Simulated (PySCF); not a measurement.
# C₇H₁₀: a tour of settings

Which settings matter for C₇H₁₀ (`C=C(C)[C@H]1C=CC1`), and how do bad ones show?

Programs: PySCF 2.14.0, with density-fitted response routines of our own. Each step states its level of theory. These are calculated values for one molecule, in the gas phase or a continuum, unless marked as measured. Atoms count from 0, in the outputs and in this text.

## 1. Starting geometry

17 atoms, charge 0, multiplicity 1; geometry from: GFN2-xTB.

Bonds of the start (Å): C0–C1 1.32, C1–C2 1.50, C1–C3 1.50, C3–C4 1.51, C4–C5 1.33, C5–C6 1.50, C6–C3 1.56, C0–H7 1.08, C0–H8 1.08, C2–H9 1.09, C2–H10 1.09, C2–H11 1.09, C3–H12 1.09, C4–H13 1.07, C5–H14 1.08, C6–H15 1.09, C6–H16 1.09.

## 2. Nuclear shieldings: PW91/pcSseg-1

What the job is given:

```
{"job": {"kind": "nmr", "xc": "PW91", "basis": "pcSseg-1", "pop": false, "scf": {"conv": 1e-07}}, "charge": 0, "multiplicity": 1}
C     -1.656884     1.294171    -0.894166
C     -0.878683     0.534723    -0.138039
C     -1.419999    -0.321716     0.965653
C      0.604421     0.479564    -0.347590
C      1.470557     0.205897     0.859369
C      1.948847    -0.939486     0.387133
C      1.168230    -0.873149    -0.894474
H     -2.724952     1.326370    -0.758284
H     -1.259195     1.915183    -1.679402
H     -1.096116     0.066622     1.931164
H     -1.043542    -1.339701     0.881492
H     -2.506620    -0.341753     0.945811
H      0.931138     1.336605    -0.940751
H      1.620100     0.771808     1.761022
H      2.650100    -1.669855     0.749242
H      0.422206    -1.653187    -1.036153
H      1.763392    -0.780066    -1.801936
```

Method: GIAO PW91/pcSseg-1 NMR shielding, non-relativistic, gas phase.

Launch:

```bash
> OMP_NUM_THREADS=1 python probes_run.py task.json out
```

One launch serves the whole session: the jobs run in the order shown.

The program printed:

```text
final grid: 132176 points
cycle   1  E = -272.4175545828  dE =  7.143e-01  |g| = 6.220e-01  |ddm| = 3.785e+00
cycle   2  E = -272.3001010012  dE =  1.175e-01  |g| = 9.048e-01  |ddm| = 1.571e+00
cycle   3  E = -272.5256369903  dE = -2.255e-01  |g| = 8.940e-02  |ddm| = 1.080e+00
cycle   4  E = -272.5264246504  dE = -7.877e-04  |g| = 6.686e-02  |ddm| = 1.459e-01
cycle   5  E = -272.5275620176  dE = -1.137e-03  |g| = 1.388e-02  |ddm| = 6.323e-02
cycle   6  E = -272.5276036269  dE = -4.161e-05  |g| = 5.715e-03  |ddm| = 1.623e-02
cycle   7  E = -272.5276113964  dE = -7.770e-06  |g| = 1.459e-03  |ddm| = 6.235e-03
cycle   8  E = -272.5276118581  dE = -4.616e-07  |g| = 7.181e-04  |ddm| = 1.825e-03
cycle   9  E = -272.5276119884  dE = -1.303e-07  |g| = 1.219e-04  |ddm| = 7.165e-04
cycle  10  E = -272.5276119922  dE = -3.854e-09  |g| = 2.882e-05  |ddm| = 1.966e-04
converged SCF energy = -272.5276119922

GIAO shielding tensors (ppm)
atom      isotropic    diamagn.    paramagn.     s11        s22        s33       span
  0 C       67.098     251.114    -184.016    -29.899     93.270    137.922    167.821
  1 C       26.153     257.947    -231.794    -91.009     17.952    151.517    242.526
  2 C      159.313     246.788     -87.475    145.113    154.488    178.338     33.225
  3 C      125.609     245.686    -120.077    108.980    121.355    146.491     37.511
  4 C       32.610     251.792    -219.182    -69.009     25.200    141.639    210.648
  5 C       37.683     253.841    -216.158    -68.294     33.865    147.476    215.771
  6 C      140.013     250.557    -110.545    128.409    137.741    153.888     25.480
  7 H       26.606      30.389      -3.783     23.814     25.434     30.572      6.758
  8 H       26.613      31.714      -5.101     23.640     25.626     30.572      6.932
  9 H       29.794      29.451       0.343     25.699     28.609     35.076      9.377
 10 H       29.802      30.294      -0.492     25.445     30.236     33.725      8.280
 11 H       30.027      29.466       0.561     26.538     28.690     34.853      8.315
 12 H       27.993      32.397      -4.403     24.751     28.358     30.871      6.120
 13 H       25.266      32.781      -7.515     24.270     24.824     26.703      2.433
 14 H       25.298      31.840      -6.542     23.895     25.013     26.986      3.091
 15 H       29.328      31.042      -1.714     26.335     29.244     32.407      6.073
 16 H       28.715      29.855      -1.140     25.863     27.066     33.216      7.353
```

It took 26 s on 1 thread of Arm Neoverse V1, shared host; peak memory 0.64 GiB.

Shifts follow as δ = σ(reference) − σ, with reference shieldings (ppm) from runs at the same level and on the same kind of geometry: 1H TMS 31.65, 13C TMS 181.5. The references are single molecules in the gas phase. Atoms listed in one row are averaged.

```
       atoms                           environment  σ (ppm)  δ (ppm)
          C1       fully substituted alkene carbon     26.2    155.3
          C4                             alkene CH     32.6    148.9
          C5                             alkene CH     37.7    143.8
          C0                  terminal =CH2 carbon     67.1    114.4
          C3                        allylic sp3 CH    125.6     55.9
          C6                       allylic sp3 CH2    140.0     41.5
          C2                 allylic methyl carbon    159.3     22.2
         H13              hydrogen on an alkene CH    25.27     6.39
         H14              hydrogen on an alkene CH    25.30     6.35
          H7    hydrogen on a terminal =CH2 carbon    26.61     5.05
          H8    hydrogen on a terminal =CH2 carbon    26.61     5.04
         H12         hydrogen on an allylic sp3 CH    27.99     3.66
         H16        hydrogen on an allylic sp3 CH2    28.72     2.94
         H15        hydrogen on an allylic sp3 CH2    29.33     2.32
H9, H10, H11  hydrogen on an allylic methyl carbon    29.87     1.78
```

Ring of atoms C3, C4, C5, C6: NICS(0) 0.9, NICS(1) -2.1, NICS(1)zz -1.1 ppm (means of both faces). The ring holds saturated atoms, so no π current runs round it: these values come from its σ bonds, any local π bonds and neighbouring rings, and say nothing of aromaticity.

## 3. NMR shieldings: PW91/pcSseg-1

What the job is given:

```
{"job": {"kind": "nmr", "xc": "PW91", "basis": "pcSseg-1", "pop": true, "scf": {"diis": false, "max_cycle": 63}}, "charge": 0, "multiplicity": 1}
C     -1.822572     1.423588    -0.983583
C     -0.966551     0.588195    -0.151843
C     -1.561999    -0.353888     1.062218
C      0.664863     0.527520    -0.382349
C      1.617613     0.226487     0.945306
C      2.143732    -1.033435     0.425846
C      1.285053    -0.960464    -0.983921
H     -2.997447     1.459007    -0.834112
H     -1.385115     2.106701    -1.847342
H     -1.205728     0.073284     2.124280
H     -1.147896    -1.473671     0.969641
H     -2.757282    -0.375928     1.040392
H      1.024252     1.470266    -1.034826
H      1.782110     0.848989     1.937124
H      2.915110    -1.836841     0.824166
H      0.464427    -1.818506    -1.139768
H      1.939731    -0.858073    -1.982130
```

With the program's defaults for keys left out, this is: GIAO PW91/pcSseg-1 NMR shielding, non-relativistic, gas phase.

The program printed:

```text
final grid: 132176 points
cycle   1  E = -272.3759697773  dE = -4.273e-01  |g| = 3.870e-01  |ddm| = 3.450e+00
cycle   2  E = -272.3004923181  dE =  7.548e-02  |g| = 6.426e-01  |ddm| = 1.021e+00
cycle   3  E = -271.9892184231  dE =  3.113e-01  |g| = 1.290e+00  |ddm| = 1.526e+00
cycle   4  E = -270.9729927862  dE =  1.016e+00  |g| = 2.147e+00  |ddm| = 2.809e+00
cycle   5  E = -268.2535501711  dE =  2.719e+00  |g| = 4.060e+00  |ddm| = 4.035e+00
cycle   6  E = -260.6526675128  dE =  7.601e+00  |g| = 5.759e+00  |ddm| = 7.742e+00
cycle   7  E = -242.1793122530  dE =  1.847e+01  |g| = 8.474e+00  |ddm| = 2.637e+01
cycle   8  E = -224.1853281954  dE =  1.799e+01  |g| = 1.111e+01  |ddm| = 3.220e+01
cycle   9  E = -157.7964149495  dE =  6.639e+01  |g| = 1.237e+01  |ddm| = 4.971e+01
cycle  10  E = -116.3969858530  dE =  4.140e+01  |g| = 1.650e+01  |ddm| = 4.752e+01
[... 43 cycles left out ...]
cycle  54  E = 77.1129570940  dE =  8.410e+00  |g| = 2.237e+01  |ddm| = 2.669e+01
cycle  55  E = 68.7027924648  dE = -8.410e+00  |g| = 2.133e+01  |ddm| = 2.669e+01
cycle  56  E = 77.1129570940  dE =  8.410e+00  |g| = 2.237e+01  |ddm| = 2.669e+01
cycle  57  E = 68.7027924648  dE = -8.410e+00  |g| = 2.133e+01  |ddm| = 2.669e+01
cycle  58  E = 77.1129570940  dE =  8.410e+00  |g| = 2.237e+01  |ddm| = 2.669e+01
cycle  59  E = 68.7027924648  dE = -8.410e+00  |g| = 2.133e+01  |ddm| = 2.669e+01
cycle  60  E = 77.1129570940  dE =  8.410e+00  |g| = 2.237e+01  |ddm| = 2.669e+01
cycle  61  E = 68.7027924648  dE = -8.410e+00  |g| = 2.133e+01  |ddm| = 2.669e+01
cycle  62  E = 77.1129570940  dE =  8.410e+00  |g| = 2.237e+01  |ddm| = 2.669e+01
cycle  63  E = 68.7027924648  dE = -8.410e+00  |g| = 2.133e+01  |ddm| = 2.669e+01
SCF not converged, last energy = 68.7027924648
```

Run time: 98 s. Hardware: 1 thread of Arm Neoverse V1, shared host; peak memory 0.5 GiB.

Diagnosis: The SCF swings between two densities 8.41 Eh apart: plain iteration without DIIS overshoots. Besides, the coordinates were scaled in this input. The remedy is to turn DIIS on, and undo the other change. Numbers printed on the way are no properties of the molecule.

## 4. TDDFT and polarisability: BHandHLYP/6-31++G**

What the job is given:

```
{"job": {"kind": "uv", "xc": "BHandHLYP", "basis": "6-31++G**", "nstates": 3, "ntriplets": 5, "tda": true, "scf": {"level_shift": 0.2}}, "charge": 0, "multiplicity": 1}
C     -1.656884     1.294171    -0.894166
C     -0.878683     0.534723    -0.138039
C     -1.419999    -0.321716     0.965653
C      0.604421     0.479564    -0.347590
C      1.470557     0.205897     0.859369
C      1.948847    -0.939486     0.387133
C      1.168230    -0.873149    -0.894474
H     -2.724952     1.326370    -0.758284
H     -1.259195     1.915183    -1.679402
H     -1.096116     0.066622     1.931164
H     -1.043542    -1.339701     0.881492
H     -2.506620    -0.341753     0.945811
H      0.931138     1.336605    -0.940751
H      1.620100     0.771808     1.761022
H      2.650100    -1.669855     0.749242
H      0.422206    -1.653187    -1.036153
H      1.763392    -0.780066    -1.801936
```

Method: TDA BHandHLYP/6-31++G**, vertical, gas phase, core orbitals frozen in the response.

The program printed:

```text
final grid: 132176 points
cycle   1  E = -272.4895832079  dE =  1.245e+00  |g| = 3.153e-01  |ddm| = 6.291e+00
cycle   2  E = -272.5216752637  dE = -3.209e-02  |g| = 9.767e-02  |ddm| = 1.560e+00
cycle   3  E = -272.5244839620  dE = -2.809e-03  |g| = 4.598e-02  |ddm| = 6.596e-01
cycle   4  E = -272.5251356009  dE = -6.516e-04  |g| = 1.005e-02  |ddm| = 3.312e-01
cycle   5  E = -272.5251879128  dE = -5.231e-05  |g| = 3.592e-03  |ddm| = 9.581e-02
cycle   6  E = -272.5251971107  dE = -9.198e-06  |g| = 1.201e-03  |ddm| = 4.679e-02
cycle   7  E = -272.5251984511  dE = -1.340e-06  |g| = 5.581e-04  |ddm| = 1.654e-02
cycle   8  E = -272.5251986885  dE = -2.374e-07  |g| = 1.610e-04  |ddm| = 6.292e-03
cycle   9  E = -272.5251987198  dE = -3.134e-08  |g| = 5.980e-05  |ddm| = 2.326e-03
cycle  10  E = -272.5251987242  dE = -4.369e-09  |g| = 2.339e-05  |ddm| = 1.145e-03
cycle  11  E = -272.5251987248  dE = -6.228e-10  |g| = 9.098e-06  |ddm| = 5.179e-04
level shift removed, Fock matrix diagonalised once more
converged SCF energy = -272.5251987248

Static polarisability (au): isotropic 77.803, principal 64.751 71.507 97.152

Singlet excitations
state   eV       nm        f      main configurations
  1   6.2792    197.5   0.02733   H->L 0.75, H->L+1 0.17
  2   6.5971    187.9   0.00699   H-1->L 0.58, H->L+1 0.22
  3   6.7852    182.7   0.04640   H->L+2 0.70, H->L+3 0.15

Triplet excitations (Tamm-Dancoff, eV): 4.2354 4.2600 6.2121 6.5493 6.7829
```

Run time: 25 s. Hardware: 1 thread of Arm Neoverse V1, shared host; peak memory 0.78 GiB.

The orbitals next to the gap, with their largest atomic shares:

```
orbital      eV                         atoms
 HOMO−3  -10.67     C3 21 %, C1 15 %, C6 14 %
 HOMO−2  -10.20     C3 21 %, C6 17 %, C5 17 %
 HOMO−1   -8.30      C4 36 %, C5 35 %, C1 7 %
   HOMO   -7.84      C0 43 %, C1 26 %, C4 7 %
   LUMO    0.34  H13 11 %, H14 11 %, H16 10 %
 LUMO+1    0.71    H14 30 %, H7 15 %, H8 14 %
 LUMO+2    0.75  H16 18 %, H11 12 %, H12 11 %
```

With each of the 3 states as a Gaussian band of 0.4 eV half-width at 1/e, the curve within the window shown has maxima at 186 nm (ε 2,400) L/(mol cm). Beyond the last state computed it falls off for lack of states. The curve at chosen wavelengths:

(nm, ε (L/mol/cm)): (175, 1153), (177, 1530), (178, 1711), (180, 2033), (182, 2268), (184, 2399), (185, 2425), (187, 2410), (189, 2326), (190, 2265), (192, 2119), (194, 1952), (196, 1773), (197, 1680), (199, 1488), (201, 1290), (203, 1091), (204, 994), (206, 808), (208, 637), (209, 560), (211, 423), (213, 310), (215, 221), (216, 185), (218, 127)

Further results of this job:

```
           property  computed
  dipole moment (D)      0.53
polarisability (Å³)     11.53
 HOMO–LUMO gap (eV)      8.18
      −ε(HOMO) (eV)      7.84
```

[end of part 1 of 2]
